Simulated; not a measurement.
# KNH2 (SMILES [NH2][K]) at 6 levels

Aim: a comparison of 6 runs (UHF/STO-3G, PBE0/STO-3G, UPBE0/STO-3G, BCCD(T)/STO-3G, CCSDT/STO-3G, CCSDTQ/STO-3G) of KNH2. 

The calculation is run with an electronic-structure code.

54 further runs of the same task are left out: 5 that didn't finish, 49 set aside as unsound or not needed.

**1. The molecule**

KNH2: 4 atoms, total charge 0, spin state singlet. SMILES: `[NH2][K]`. The H3–N1 distance was set to 2.036 Å, away from the relaxed value. At this shape a bond of the SMILES string is far longer than usual.

Bond lengths: N1–K2 2.387 Å, N1–H4 1.018 Å. Angles: K2–N1–H4 128.4°.

**2. A single-point energy at UHF/STO-3G (run 1)**

molecule.yaml reads:

```yaml
crystal:
  periodic: [false, false, false]
  atoms:
    - {symbol: "N", position_ang: [0.710934, 0.428714, -0.282505]}
    - {symbol: K, position_ang: [2.692134, -0.001186, 0.977695]}
    - {symbol: H, position_ang: [-1.148700, -0.357700, -0.023700]}
    - {symbol: H, position_ang: [0.590534, 1.049614, -1.080005]}
basis:
  gaussian:
    orbitals: STO-3G
magnetization:
  spin_polarized: true
hamiltonian:
  xc: hf
accuracy: high
```

The run is started by

```
$ dft run molecule.yaml --threads 1 --pin off --max-ram 2610MiB --events-out events.jsonl --progress --plain --runs-dir runs
```

Log:

```text
Warning: RAYON_NUM_THREADS=1 ignored (pool sized by the plan → 1); use --threads N
Functional definition: HF
  name "HF"
  exchange = exact_x
  correlation = 0
401 factors; integrals over basis functions are off by at most 9.0e-9 eV
mean field evaluation 1: about -17619.6671 eV, gradient 2.1e1 eV
mean field evaluation 2: about -17619.7501 eV, gradient 2.1e1 eV
mean field evaluation 4: about -17623.6221 eV, gradient 8.9e-1 eV
mean field evaluation 8: about -17623.6438 eV, gradient 5.4e-3 eV
mean field evaluation 16: about -17624.2256 eV, gradient 3.6e0 eV
mean field evaluation 32: about -17627.4540 eV, gradient 1.0e-1 eV
mean field evaluation 64: about -17627.4545 eV, gradient 1.9e-8 eV
mean field evaluation 96: about -17625.9652 eV, gradient 2.9e-1 eV
mean field evaluation 128: about -17620.5362 eV, gradient 2.6e0 eV
mean field evaluation 160: about -17623.6438 eV, gradient 2.9e-6 eV
mean field -17627.45447635 eV, -647.7970036881 hartree, gradient 3.7e-8 eV, S^2 1.809480; 7 other end points of the search recorded, 0 dependent functions left out
reference -17627.45447635 eV, -647.7970036881 hartree; 14, 14 occupied and 6, 6 virtual orbitals, 401 factors
Total energy: -17627.45447635 eV, -647.7970036881 hartree
```

It took 0.44 s on 1 thread of Arm Neoverse V1, shared host.

**3. A single-point energy at PBE0/STO-3G (run 2)**

molecule.yaml, as its differences from that of step 2:

```diff
@@ -10,6 +10,4 @@
     orbitals: STO-3G
-magnetization:
-  spin_polarized: true
 hamiltonian:
-  xc: hf
+  xc: pbe0
 accuracy: high
```

The run is started by

```
$ dft run molecule.yaml --threads 1 --pin off --max-ram 2610MiB --events-out events.jsonl --progress --plain --runs-dir runs
```

Log:

```text
Warning: RAYON_NUM_THREADS=1 ignored (pool sized by the plan → 1); use --threads N
Functional definition: PBE0
  name "PBE0"
  parameter a = 0.25
  parameter kappa = 0.804
  parameter beta = 0.06672455060314922
  exchange = (1 - a)*pbe_x(kappa = kappa, mu = beta*pi^2/3) + a*exact_x
  correlation = pbe_c(beta = beta)
401 factors; integrals over basis functions are off by at most 9.0e-9 eV
mean field evaluation 1: about -17641.9670 eV, gradient 3.4e1 eV
mean field evaluation 2: about -17591.6910 eV, gradient 9.0e1 eV
mean field evaluation 4: about -17646.6535 eV, gradient 5.1e0 eV
mean field evaluation 8: about -17646.8080 eV, gradient 4.0e-1 eV
mean field evaluation 16: about -17646.8089 eV, gradient 2.5e-5 eV
mean field evaluation 32: about -17646.7828 eV, gradient 7.8e-1 eV
mean field -17646.80887984 eV, -648.5082648974 hartree, gradient 4.3e-8 eV, S^2 0.000000; 3 other end points of the search recorded, 0 dependent functions left out
reference -17646.80888160 eV, -648.5082649622 hartree; 14, 14 occupied and 6, 6 virtual orbitals, 401 factors
Total energy: -17646.80888160 eV, -648.5082649622 hartree
```

It took 1.9 s on 1 thread of Arm Neoverse V1, shared host; peak memory 0.11 GiB.

Runs 3 to 5 aren't shown in full; the table further down has their settings and results.

**4. A single-point energy at CCSDTQ/STO-3G (run 6)**

input.yaml reads:

```yaml
basis:
  gaussian:
    orbitals: STO-3G
crystal:
  periodic: [false, false, false]
  atoms:
    - {symbol: N, position_ang: [0.710934, 0.428714, -0.282505]}
    - {symbol: K, position_ang: [2.692134, -0.001186, 0.977695]}
    - {symbol: H, position_ang: [-1.148700, -0.357700, -0.023700]}
    - {symbol: H, position_ang: [0.590534, 1.049614, -1.080005]}
correlation:
  method: ccsdtq
  frozen_orbitals: {H: 0, K: 5, "N": 1}
accuracy: high
scf:
  omitted_lower_state_checks: [cluster_reference, increment]
```

The run is started by

```
$ dft run input.yaml --threads 1 --pin off --max-ram 2610MiB --events-out events.jsonl --progress --plain --runs-dir runs
```

Log:

```text
Warning: RAYON_NUM_THREADS=1 ignored (pool sized by the plan → 1); use --threads N
[... 11 lines left out ...]
6 core orbitals not correlated: weight in the atoms' cores, before any rotation towards them, 1.000 or more for the frozen orbitals, at most 0.000 for the correlated occupied ones
[... 103 lines left out ...]
Total energy: -17628.27011900 eV, -647.8269780028 hartree
Checks for a lower state left out: cluster_reference, increment
```

Run time: 32 s. Hardware: 1 thread of Arm Neoverse V1, shared host; peak memory 0.14 GiB.

**5. Overview of the runs**

```csv
run,level,frozen core orbitals,energy (Eh),wall time
1,UHF/STO-3G,–,-647.797004,0.44 s
2,PBE0/STO-3G,–,-648.508265,1.9 s
3,UPBE0/STO-3G,–,-648.553193,10 s
4,BCCD(T)/STO-3G,6,-647.825050,0.3 s
5,CCSDT/STO-3G,6,-647.825858,0.79 s
6,CCSDTQ/STO-3G,6,-647.826978,32 s
```

**6. Results**

| quantity | value |
| --- | --- |
| run 6: total energy | -647.82698 Eh |
| run 6: correlation energy (6 core orbitals frozen) | -170.0 mEh |
| run 6: T1 diagnostic | 0.047 |

In words: Below the UHF energy at the same shape and in the same basis (STO-3G): BCCD(T) -28.0 mEh; CCSDT -28.9 mEh; CCSDTQ -30.0 mEh. Some of these start from another determinant than that one, so these aren't their correlation energies. In runs 4, 5, 6 the log says that unrestricted orbitals would lower the reference, so the values rest on an unstable closed-shell determinant (other closed-shell runs at this shape may share the fault). In runs 1, 2, 3, 4, 5, 6 the basis is minimal, so the values are rough. Spin contamination of the reference: run 1 ⟨S²⟩ = 1.81, run 3 ⟨S²⟩ = 1.28. Where it is this large, the reference is a mixture of spin states, and values that rest on it are in doubt. All runs together took 45 s, the longest 32 s.
